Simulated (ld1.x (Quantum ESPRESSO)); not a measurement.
# Francium: generating and testing an RRKJ potential

Aim: build the potential from the settings below, then test how well it stands in for the atom: other configurations, scattering, ghost states and the plane-wave cutoff that it needs.

Program: ld1.x (Quantum ESPRESSO) 7.5. Reference atom: PBE, scalar-relativistic, spherical and spin-unpolarised. All values are calculated.

### 1 Starting point

Typed settings, in words:

* element: francium (Fr, Z = 87)
* type: norm-conserving RRKJ (Kleinman–Bylander form)
* frozen core: [Xe] 4f14 5d10
* valence charge: 9
* reference configuration: 6s2 6p6 7s1 7p0
* partial waves: 6s (bound): rc 3.15 bohr; 6p (bound): rc 2.75 bohr; 5f channel at -0.05 Ry: rc 3.20 bohr; 6d channel at 0.5 Ry: rc 3.20 bohr
* occupied shells without a wave: 7s
* local potential: the d channel
* core correction: a·sin(br)/r model core inside 1.60 bohr

The outer shells as boxes (Hund's rule for the drawing; the calculation is spin-unpolarised):

```
[Xe] core
4f [↑↓][↑↓][↑↓][↑↓][↑↓][↑↓][↑↓]
5d [↑↓][↑↓][↑↓][↑↓][↑↓]
6s [↑↓]
6p [↑↓][↑↓][↑↓]
7s [↑ ]
7p [  ][  ][  ]
```

### 2 The generation run

Fr.in reads:

```
 &input
   title='Fr', zed=87., rel=1, dft='PBE', iswitch=3,
   config='[Rn] 5f-2 6d-2 7s1 7p0',
   nld=4, rlderiv=3.50, eminld=-4.0, emaxld=5.0, deld=0.02
 /
 &inputp
   pseudotype=2, tm=.false., rho0=0.02, lloc=2,
   nlcc=.true., rcore=1.60,
   file_pseudopw='Fr.UPF', file_wfcaegen='ae.wfc', file_wfcncgen='nc.wfc', file_beta='beta', file_chi='chi'
 /
4
6S  1  0   2.00   0.00  3.15  3.15  0.0
6P  2  1   6.00   0.00  2.75  2.75  0.0
5F  4  3  -2.00  -0.05  3.20  3.20  0.0
6D  3  2  -2.00   0.50  3.20  3.20  0.0
 &test
   configts(1)='6s2 6p6 7s1 7p0'
 /
```

Run with:

```
$ ld1.x < Fr.in > Fr.out
```

What the program wrote to Fr.out (without the banner and most projector matrices):

```text
     Program LD1 v.7.5
     --------------------------- All-electron run ----------------------------

     Fr
     scalar relativistic calculation

     atomic number is 87.00
     dft =PBE   lsd =0 sic =0 latt =0  beta=0.20 tr2=1.0E-14
     Exchange-correlation= PBE
                           (   1   4   3   4   0   0   0)
     mesh =1287 r(mesh) = 100.39294 a.u. xmin = -7.00 dx = 0.01250
     1 Ry =  13.60569312 eV, c = 137.03599908

     n l     nl                  e(Ry)          e(Ha)          e(eV)
     1 0     1S 1( 2.00)     -7454.2557     -3727.1278   -101420.3152
     2 0     2S 1( 2.00)     -1363.6448      -681.8224    -18553.3321
     2 1     2P 1( 6.00)     -1152.1225      -576.0612    -15675.4247
     3 0     3S 1( 2.00)      -336.3703      -168.1851     -4576.5508
     3 1     3P 1( 6.00)      -276.7859      -138.3930     -3765.8646
     4 0     4S 1( 2.00)       -81.3830       -40.6915     -1107.2723
     4 1     4P 1( 6.00)       -61.8903       -30.9452      -842.0611
     3 2     3D 1(10.00)      -220.7715      -110.3858     -3003.7498
     5 0     5S 1( 2.00)       -16.3009        -8.1504      -221.7846
     5 1     5P 1( 6.00)       -10.5502        -5.2751      -143.5433
     4 2     4D 1(10.00)       -40.8189       -20.4095      -555.3701
     6 0     6S 1( 2.00)        -2.0914        -1.0457       -28.4553
     5 2     5D 1(10.00)        -4.2350        -2.1175       -57.6198
     4 3     4F 1(14.00)       -17.9464        -8.9732      -244.1736
     6 1     6P 1( 6.00)        -0.8972        -0.4486       -12.2075
     7 0     7S 1( 1.00)        -0.1594        -0.0797        -2.1693
     7 1     7P 1( 0.00)        -0.0445        -0.0223        -0.6055

     final scf error:  1.7E-15 reached in  26 iterations

     Etot =  -48517.208602 Ry,  -24258.604301 Ha, -660110.251427 eV

     Ekin =   55907.774861 Ry,   27953.887430 Ha,  760664.027947 eV
     Encl = -121919.753412 Ry,  -60959.876706 Ha,-1658802.750551 eV
     Eh   =   18350.519882 Ry,    9175.259941 Ha,  249671.542161 eV
     Exc  =    -855.749933 Ry,    -427.874967 Ha,  -11643.070984 eV

     normalization and overlap integrals

     s(1S/1S) =  1.000000  <r> =   0.0148  <r2> =    0.0003  r(max) =   0.0090
     s(2S/2S) =  1.000000  <r> =   0.0622  <r2> =    0.0046  r(max) =   0.0528
     s(2P/2P) =  1.000000  <r> =   0.0572  <r2> =    0.0040  r(max) =   0.0443
     s(3S/3S) =  1.000000  <r> =   0.1604  <r2> =    0.0295  r(max) =   0.1491
     s(3P/3P) =  1.000000  <r> =   0.1635  <r2> =    0.0310  r(max) =   0.1491
     s(4S/4S) =  1.000000  <r> =   0.3501  <r2> =    0.1382  r(max) =   0.3317
     s(4P/4P) =  1.000000  <r> =   0.3751  <r2> =    0.1597  r(max) =   0.3531
     s(3D/3D) =  1.000000  <r> =   0.1484  <r2> =    0.0258  r(max) =   0.1220
     s(5S/5S) =  1.000000  <r> =   0.7497  <r2> =    0.6284  r(max) =   0.7023
     s(5P/5P) =  1.000000  <r> =   0.8475  <r2> =    0.8070  r(max) =   0.7859
     s(4D/4D) =  1.000000  <r> =   0.3914  <r2> =    0.1764  r(max) =   0.3576
     s(6S/6S) =  1.000000  <r> =   1.7622  <r2> =    3.4830  r(max) =   1.5826
     s(5D/5D) =  1.000000  <r> =   1.0341  <r2> =    1.2213  r(max) =   0.9018
     s(4F/4F) =  1.000000  <r> =   0.3972  <r2> =    0.1863  r(max) =   0.3156
     s(6P/6P) =  1.000000  <r> =   2.2592  <r2> =    5.7989  r(max) =   1.9330
     s(7S/7S) =  1.000000  <r> =   5.5138  <r2> =   34.7146  r(max) =   4.5795
     s(7P/7P) =  1.000000  <r> =   8.5605  <r2> =   84.0923  r(max) =   7.0048

     ------------------------ End of All-electron run ------------------------

     --------------------- Generating NC pseudopotential ---------------------

      Generating local pot.: lloc=2, matching radius rcloc =   3.2000

      Computing core charge for nlcc:

       r > 1.60 : true rho core
       r < 1.60 : rho core = a sin(br)/r    a=   5.11  b=   1.71

      Integrated core pseudo-charge :   6.90

      Wfc   6S  rcut= 3.187  Estimated cut-off energy=        5.61 Ry
      Using 4 Bessel functions for this wfc, rho(0) = 0.020
      This function has    0 nodes for 0 < r <    3.187

      Wfc   6P  rcut= 2.743  Estimated cut-off energy=       23.93 Ry
      This function has    0 nodes for 0 < r <    2.743

      Wfc   5F  rcut= 3.187  Estimated cut-off energy=       27.77 Ry
      This function has    0 nodes for 0 < r <    3.187

     ------------------- End of pseudopotential generation -------------------

     [... the all-electron block is printed once more ...]


     Computing logarithmic derivative in   3.50034
     Message from routine compute phi:
     negative determinant

      ld=  -0.061123 f2ae -0.060387 faenor  0.448089
     Computing logarithmic derivative in   3.50034
     Computing the partial wave expansion
     R is outside the sphere for l=    0 j= 0.00
     R is outside the sphere for l=    1 j= 0.00
       no projector for channel:   2
     R is outside the sphere for l=    3 j= 0.00

     ---------------------- Testing the pseudopotential ----------------------

     Fr
     scalar relativistic calculation

     atomic number is 87.00   valence charge is  9.00
     dft =PBE   lsd =0 sic =0 latt =0  beta=0.20 tr2=1.0E-14
     mesh =1287 r(mesh) = 100.39294 xmin = -7.00 dx = 0.01250

     n l     nl             e AE (Ry)        e PS (Ry)    De AE-PS (Ry)
     1 0     6S   1( 2.00)       -2.09143       -2.09143       -0.00000
     2 1     6P   1( 6.00)       -0.89723       -0.89723        0.00000
     2 0     7S   1( 1.00)       -0.15944       -0.16829        0.00885  !
     3 1     7P   1( 0.00)       -0.04450       -0.04469        0.00018

     eps = 4.2E-17  iter =  3

     Etot =  -48517.208602 Ry,  -24258.604301 Ha, -660110.251427 eV
     Etotps =   -45.866384 Ry,     -22.933192 Ha,    -624.043946 eV

     Ekin =       8.643957 Ry,       4.321979 Ha,     117.607033 eV
     Encl =     -66.164580 Ry,     -33.082290 Ha,    -900.214973 eV
     Ehrt =      30.611539 Ry,      15.305769 Ha,     416.491201 eV
     Ecxc =     -14.292458 Ry,      -7.146229 Ha,    -194.458799 eV
     (Ecc =      -6.744154 Ry,      -3.372077 Ha,     -91.758892 eV)
     Epseu=      -4.664842 Ry,      -2.332421 Ha,     -63.468407 eV

     ---------------------- End of pseudopotential test ----------------------
```

It took 4.3 s on 1 thread, shared host. This counts the later configuration tests of the new file too.

All-electron and pseudo partial waves u(r) = r·R(r), from the program's wave files:

| r (bohr) | 6p AE | 6p PS |
| --- | --- | --- |
| 0.160 | -0.0886 | 0.0070 |
| 0.320 | 0.2378 | 0.0287 |
| 0.480 | -0.1388 | 0.0673 |
| 0.640 | -0.3808 | 0.1245 |
| 0.800 | -0.3138 | 0.2009 |
| 0.960 | -0.0804 | 0.2942 |
| 1.120 | 0.1856 | 0.3987 |
| 1.280 | 0.4150 | 0.5055 |
| 1.440 | 0.5846 | 0.6043 |
| 1.600 | 0.6947 | 0.6851 |
| 1.760 | 0.7538 | 0.7400 |
| 1.920 | 0.7732 | 0.7653 |
| 2.080 | 0.7635 | 0.7622 |
| 2.240 | 0.7337 | 0.7354 |
| 2.400 | 0.6910 | 0.6926 |
| 2.560 | 0.6409 | 0.6413 |
| 2.720 | 0.5874 | 0.5874 |
| 2.880 | 0.5333 | 0.5333 |
| 3.040 | 0.4806 | 0.4806 |
| 3.200 | 0.4305 | 0.4305 |
| 3.360 | 0.3838 | 0.3838 |
| 3.520 | 0.3408 | 0.3408 |
| 3.680 | 0.3016 | 0.3016 |
| 3.840 | 0.2662 | 0.2662 |
| 4.000 | 0.2344 | 0.2344 |
| 4.160 | 0.2061 | 0.2061 |

### 3 Testing the new file in other configurations

Fr.test.in reads:

```
 &input
   title='Fr', zed=87., rel=1, dft='PBE', iswitch=2,
   config='[Rn] 5f-2 6d-2 7s1 7p0'
 /
 &test
   file_pseudo='Fr.UPF', nconf=6,
   configts(1)='6s2 6p6 7s1 7p0',
   configts(2)='6s2 6p6 7s0 7p0',
   configts(3)='6s2 6p6 7s0.5 7p0',
   configts(4)='6s2 6p6 7s0 7p1',
   configts(5)='6s2 6p5 7s1 7p0',
   configts(6)='6s1 6p6 7s1 7p0'
 /
```

Run with:

```
$ ld1.x < Fr.test.in > Fr.test.out
```

Fr.test.out, the pseudopotential blocks, each with the warnings that came before it:

```text
     ---------------------- Testing the pseudopotential ----------------------

     Fr
     scalar relativistic calculation

     atomic number is 87.00   valence charge is  9.00
     dft =PBE   lsd =0 sic =0 latt =0  beta=0.20 tr2=1.0E-14
     mesh =1287 r(mesh) = 100.39294 xmin = -7.00 dx = 0.01250

     n l     nl             e AE (Ry)        e PS (Ry)    De AE-PS (Ry)
     1 0     6S   1( 2.00)       -2.09143       -2.09143       -0.00000
     2 1     6P   1( 6.00)       -0.89723       -0.89723        0.00000
     2 0     7S   1( 1.00)       -0.15944       -0.16829        0.00885  !
     3 1     7P   1( 0.00)       -0.04450       -0.04469        0.00018

     eps = 1.7E-15  iter = 17

     Etot =  -48517.208602 Ry,  -24258.604301 Ha, -660110.251427 eV
     Etotps =   -45.866385 Ry,     -22.933192 Ha,    -624.043955 eV

     Ekin =       8.643957 Ry,       4.321978 Ha,     117.607026 eV
     Encl =     -66.164580 Ry,     -33.082290 Ha,    -900.214977 eV
     Ehrt =      30.611539 Ry,      15.305769 Ha,     416.491204 eV
     Ecxc =     -14.292458 Ry,      -7.146229 Ha,    -194.458800 eV
     (Ecc =      -6.744154 Ry,      -3.372077 Ha,     -91.758892 eV)
     Epseu=      -4.664842 Ry,      -2.332421 Ha,     -63.468408 eV

     ---------------------- End of pseudopotential test ----------------------

     Warning: n=1, l=0 expected 0 nodes, found 1
     ---------------------- Testing the pseudopotential ----------------------

     Fr
     scalar relativistic calculation

     atomic number is 87.00   valence charge is  9.00
     dft =PBE   lsd =0 sic =0 latt =0  beta=0.20 tr2=1.0E-14
     mesh =1287 r(mesh) = 100.39294 xmin = -7.00 dx = 0.01250

     n l     nl             e AE (Ry)        e PS (Ry)    De AE-PS (Ry)
     1 0     6S   1( 2.00)       -2.47981       -2.49899        0.01918  !
     2 1     6P   1( 6.00)       -1.27992       -1.29666        0.01674  !
     2 0     7S   1( 0.00)       -0.43689       -0.47792        0.04103  !
     3 1     7P   1( 0.00)       -0.24530       -0.29015        0.04484  !

     eps = 1.6E-15  iter = 12

     Etot =  -48516.911994 Ry,  -24258.455997 Ha, -660106.215867 eV
     Etotps =   -45.548220 Ry,     -22.774110 Ha,    -619.715103 eV
     dEtot_ae =       0.296608 Ry
     dEtot_ps =       0.318165 Ry,   Delta E=      -0.021557 Ry

     Ekin =       8.498578 Ry,       4.249289 Ha,     115.629050 eV
     Encl =     -62.556320 Ry,     -31.278160 Ha,    -851.122097 eV
     Ehrt =      27.207879 Ry,      13.603940 Ha,     370.182056 eV
     Ecxc =     -14.013657 Ry,      -7.006829 Ha,    -190.665519 eV
     (Ecc =      -6.744154 Ry,      -3.372077 Ha,     -91.758892 eV)
     Epseu=      -4.684700 Ry,      -2.342350 Ha,     -63.738593 eV

     ---------------------- End of pseudopotential test ----------------------

     ---------------------- Testing the pseudopotential ----------------------

     Fr
     scalar relativistic calculation

     atomic number is 87.00   valence charge is  9.00
     dft =PBE   lsd =0 sic =0 latt =0  beta=0.20 tr2=1.0E-14
     mesh =1287 r(mesh) = 100.39294 xmin = -7.00 dx = 0.01250

     n l     nl             e AE (Ry)        e PS (Ry)    De AE-PS (Ry)
     1 0     6S   1( 2.00)       -2.27376       -2.28309        0.00933  !
     2 1     6P   1( 6.00)       -1.07753       -1.08585        0.00833  !
     2 0     7S   1( 0.50)       -0.29443       -0.31573        0.02130  !
     3 1     7P   1( 0.00)       -0.14746       -0.15944        0.01199  !

     eps = 8.2E-15  iter = 15

     Etot =  -48517.095869 Ry,  -24258.547934 Ha, -660108.717608 eV
     Etotps =   -45.746056 Ry,     -22.873028 Ha,    -622.406802 eV
     dEtot_ae =       0.112734 Ry
     dEtot_ps =       0.120329 Ry,   Delta E=      -0.007595 Ry

     Ekin =       8.588046 Ry,       4.294023 Ha,     116.846320 eV
     Encl =     -64.466931 Ry,     -32.233466 Ha,    -877.117280 eV
     Ehrt =      28.965195 Ry,      14.482597 Ha,     394.091552 eV
     Ecxc =     -14.160221 Ry,      -7.080110 Ha,    -192.659616 eV
     (Ecc =      -6.744154 Ry,      -3.372077 Ha,     -91.758892 eV)
     Epseu=      -4.672145 Ry,      -2.336073 Ha,     -63.567777 eV

     ---------------------- End of pseudopotential test ----------------------

     ---------------------- Testing the pseudopotential ----------------------

     Fr
     scalar relativistic calculation

     atomic number is 87.00   valence charge is  9.00
     dft =PBE   lsd =0 sic =0 latt =0  beta=0.20 tr2=1.0E-14
     mesh =1287 r(mesh) = 100.39294 xmin = -7.00 dx = 0.01250

     n l     nl             e AE (Ry)        e PS (Ry)    De AE-PS (Ry)
     1 0     6S   1( 2.00)       -2.20047       -2.20875        0.00828  !
     2 1     6P   1( 6.00)       -1.00254       -1.00850        0.00596  !
     2 0     7S   1( 0.00)       -0.21564       -0.22913        0.01349  !
     3 1     7P   1( 1.00)       -0.09354       -0.08945       -0.00408

     eps = 8.3E-15  iter = 17

     Etot =  -48517.090508 Ry,  -24258.545254 Ha, -660108.644678 eV
     Etotps =   -45.734711 Ry,     -22.867355 Ha,    -622.252441 eV
     dEtot_ae =       0.118094 Ry
     dEtot_ps =       0.131674 Ry,   Delta E=      -0.013580 Ry

     Ekin =       8.646036 Ry,       4.323018 Ha,     117.635310 eV
     Encl =     -65.136648 Ry,     -32.568324 Ha,    -886.229243 eV
     Ehrt =      29.639109 Ry,      14.819554 Ha,     403.260619 eV
     Ecxc =     -14.192099 Ry,      -7.096050 Ha,    -193.093349 eV
     (Ecc =      -6.744154 Ry,      -3.372077 Ha,     -91.758892 eV)
     Epseu=      -4.691108 Ry,      -2.345554 Ha,     -63.825777 eV

     ---------------------- End of pseudopotential test ----------------------

     ---------------------- Testing the pseudopotential ----------------------

     Fr
     scalar relativistic calculation

     atomic number is 87.00   valence charge is  9.00
     dft =PBE   lsd =0 sic =0 latt =0  beta=0.20 tr2=1.0E-14
     mesh =1287 r(mesh) = 100.39294 xmin = -7.00 dx = 0.01250

     n l     nl             e AE (Ry)        e PS (Ry)    De AE-PS (Ry)
     1 0     6S   1( 2.00)       -2.75405       -2.74779       -0.00626  !
     2 1     6P   1( 5.00)       -1.51155       -1.50829       -0.00326
     2 0     7S   1( 1.00)       -0.54849       -0.57440        0.02591  !
     3 1     7P   1( 0.00)       -0.33523       -0.34236        0.00712  !

     eps = 1.1E-16  iter = 14

     Etot =  -48516.012322 Ry,  -24258.006161 Ha, -660093.975200 eV
     Etotps =   -44.670525 Ry,     -22.335262 Ha,    -607.773455 eV
     dEtot_ae =       1.196281 Ry
     dEtot_ps =       1.195860 Ry,   Delta E=       0.000421 Ry

     Ekin =       8.203606 Ry,       4.101803 Ha,     111.615740 eV
     Encl =     -60.198808 Ry,     -30.099404 Ha,    -819.046514 eV
     Ehrt =      25.360253 Ry,      12.680127 Ha,     345.043821 eV
     Ecxc =     -13.642820 Ry,      -6.821410 Ha,    -185.620027 eV
     (Ecc =      -6.744154 Ry,      -3.372077 Ha,     -91.758892 eV)
     Epseu=      -4.392755 Ry,      -2.196377 Ha,     -59.766475 eV

     ---------------------- End of pseudopotential test ----------------------

     ---------------------- Testing the pseudopotential ----------------------

     Fr
     scalar relativistic calculation

     atomic number is 87.00   valence charge is  9.00
     dft =PBE   lsd =0 sic =0 latt =0  beta=0.20 tr2=1.0E-14
     mesh =1287 r(mesh) = 100.39294 xmin = -7.00 dx = 0.01250

     n l     nl             e AE (Ry)        e PS (Ry)    De AE-PS (Ry)
     1 0     6S   1( 1.00)       -2.82271       -2.82164       -0.00107
     2 1     6P   1( 6.00)       -1.56130       -1.55488       -0.00641  !
     2 0     7S   1( 1.00)       -0.55588       -0.58636        0.03048  !
     3 1     7P   1( 0.00)       -0.33784       -0.34422        0.00638  !

     eps = 2.6E-15  iter = 20

     Etot =  -48514.760527 Ry,  -24257.380264 Ha, -660076.943669 eV
     Etotps =   -43.417427 Ry,     -21.708714 Ha,    -590.724192 eV
     dEtot_ae =       2.448075 Ry
     dEtot_ps =       2.448957 Ry,   Delta E=      -0.000882 Ry

     Ekin =       8.790415 Ry,       4.395207 Ha,     119.599688 eV
     Encl =     -59.848186 Ry,     -29.924093 Ha,    -814.276046 eV
     Ehrt =      25.001439 Ry,      12.500719 Ha,     340.161904 eV
     Ecxc =     -13.481518 Ry,      -6.740759 Ha,    -183.425390 eV
     (Ecc =      -6.744154 Ry,      -3.372077 Ha,     -91.758892 eV)
     Epseu=      -3.879578 Ry,      -1.939789 Ha,     -52.784347 eV

     ---------------------- End of pseudopotential test ----------------------
```

Excitation and ionisation energies from 6s2 6p6 7s1 7p0, with the error of the potential. A star marks tests that logged a warning.

| valence configuration | charge | ΔE all-electron (eV) | error AE − PS (meV) |
| --- | --- | --- | --- |
| 6s2 6p6 7s0 7p0 * | +1 | 4.036 | -293 |
| 6s2 6p6 7s0.5 7p0 | +0.5 | 1.534 | -103 |
| 6s2 6p6 7s0 7p1 | 0 | 1.607 | -185 |
| 6s2 6p5 7s1 7p0 | +1 | 16.276 | +5.7 |
| 6s1 6p6 7s1 7p0 | +1 | 33.308 | -12 |

### 4 Does it scatter like the atom?

Taken from the files of the generation run. The phase is arctan(r·u′/u) with u = r·R, unwrapped, with energies in Ry. A pole is an energy at which the radial function vanishes at the test radius. The pseudo phase is shifted by a multiple of π to meet the all-electron one at the reference energy. Levels narrower than the energy grid can be missing from the poles. The last column is the largest difference on the grid between −1 and +1 Ry.

| channel | radius (bohr) | reference (Ry) | poles AE | poles PS | window around the reference with phases within 0.05 rad (Ry) | largest difference near zero (rad) |
| --- | --- | --- | --- | --- | --- | --- |
| s | 3.50 | -2.09 | -2.03, 2.21 | -2.03, 1.55, 4.95 | below -0.3 | 0.390 |
| p | 3.50 | -0.90 | -0.65, 3.55 | -0.65, 3.23 | below 0.9 | 0.029 |
| d | 3.50 | 0.50 | 1.10 | 1.09 | below 2.4 | 0.007 |
| f | 3.50 | -0.05 | 0.93, 3.72 | 1.06 | below 0.4 | 0.181 |

Phases (rad) along the scan:

| E (Ry) | s AE | s PS | d AE | d PS |
| --- | --- | --- | --- | --- |
| -4.00 | 1.411 | 1.411 | 1.426 | 1.425 |
| -3.52 | 1.395 | 1.395 | 1.415 | 1.415 |
| -3.04 | 1.372 | 1.372 | 1.403 | 1.402 |
| -2.56 | 1.322 | 1.322 | 1.387 | 1.386 |
| -2.08 | -1.414 | -1.414 | 1.364 | 1.364 |
| -1.60 | -1.766 | -1.767 | 1.332 | 1.331 |
| -1.12 | -1.841 | -1.844 | 1.277 | 1.276 |
| -0.64 | -1.950 | -1.962 | 1.161 | 1.159 |
| -0.16 | -2.226 | -2.300 | 0.720 | 0.714 |
| 0.32 | -3.354 | -3.744 | -1.034 | -1.034 |
| 0.80 | -4.319 | -4.465 | -1.477 | -1.478 |
| 1.28 | -4.556 | -4.651 | -1.613 | -1.615 |
| 1.76 | -4.655 | -4.754 | -1.708 | -1.716 |
| 2.24 | -4.716 | -4.865 | -1.832 | -1.861 |
| 2.72 | -4.764 | -5.154 | -2.145 | -2.334 |
| 3.20 | -4.812 | -7.146 | -3.595 | -4.034 |
| 3.68 | -4.875 | -7.661 | -4.372 | -4.476 |
| 4.16 | -4.986 | -7.772 | -4.548 | -4.601 |
| 4.64 | -5.308 | -7.827 | -4.625 | -4.664 |

### 5 Plane-wave convergence, by spherical Bessel functions

This step uses the generator's waves and projectors in a separate script. Basis: spherical Bessel functions vanishing at 20 bohr, q² up to the cutoff; potential fixed at the reference.

All-electron valence levels (Ry): 6s -2.0914, 7s -0.1594, 6p -0.8972, 7p -0.0445. The lowest levels of each channel (Ry) by cutoff; the last column sums, over occupied levels, occupation times the distance from the level at 400 Ry. A positive value at high cutoff is not a bound level.

| cutoff (Ry) | s #1 | s #2 | p #1 | p #2 | f #1 | d #1 | Σ f·Δε (mRy) |
| --- | --- | --- | --- | --- | --- | --- | --- |
| 8 | -2.0408 | -0.1663 | -0.8725 | -0.0428 | 0.0776 | -0.0156 | 253.2 |
| 10 | -2.0711 | -0.1676 | -0.8796 | -0.0430 | 0.0776 | -0.0157 | 149.2 |
| 15 | -2.0906 | -0.1685 | -0.8958 | -0.0437 | 0.0775 | -0.0157 | 12.0 |
| 18 | -2.0915 | -0.1686 | -0.8972 | -0.0438 | 0.0775 | -0.0157 | 1.8 |
| 21 | -2.0915 | -0.1686 | -0.8974 | -0.0438 | 0.0775 | -0.0157 | 0.6 |
| 25 | -2.0915 | -0.1686 | -0.8974 | -0.0438 | 0.0775 | -0.0157 | 0.5 |
| 30 | -2.0915 | -0.1686 | -0.8975 | -0.0438 | 0.0775 | -0.0157 | 0.1 |
| 400 | -2.0915 | -0.1686 | -0.8975 | -0.0438 | 0.0775 | -0.0157 | 0.0 |

The sum stays within 10 mRy from 18 Ry and within 1 mRy from 21 Ry. The sum leaves out empty levels, which can need more. Ghost test: no level below the all-electron spectrum of its channel (s, p, f, d tested).

### 6 What came out

| quantity | value |
| --- | --- |
| cutoffs for 10 and 1 mRy, occupied levels | 18 Ry and 21 Ry |
| bound ghosts | none found |
| largest miss of a reference level | 120 meV (7s) |
| largest test error (AE − PS) | -293 meV, for 6s2 6p6 7s0 7p0 (this test logged a warning) |
| largest phase difference near zero energy, channels read | 0.390 rad |

What this shows: Already in the reference configuration the 7s level is off by 120 meV; it has no partial wave or projector of its own. The worst unpolarised test, 6s2 6p6 7s0 7p0, is off by 293 meV on 4.0 eV; by total energies transferability rates as poor. The potential is soft on the atom at that tolerance: the looser tolerance needs 18 Ry. It is free of bound ghosts as far as tested. Near zero energy the largest phase difference among the channels read is 0.39 rad, in the s channel. These are tests on the free atom; a crystal test is still owed.
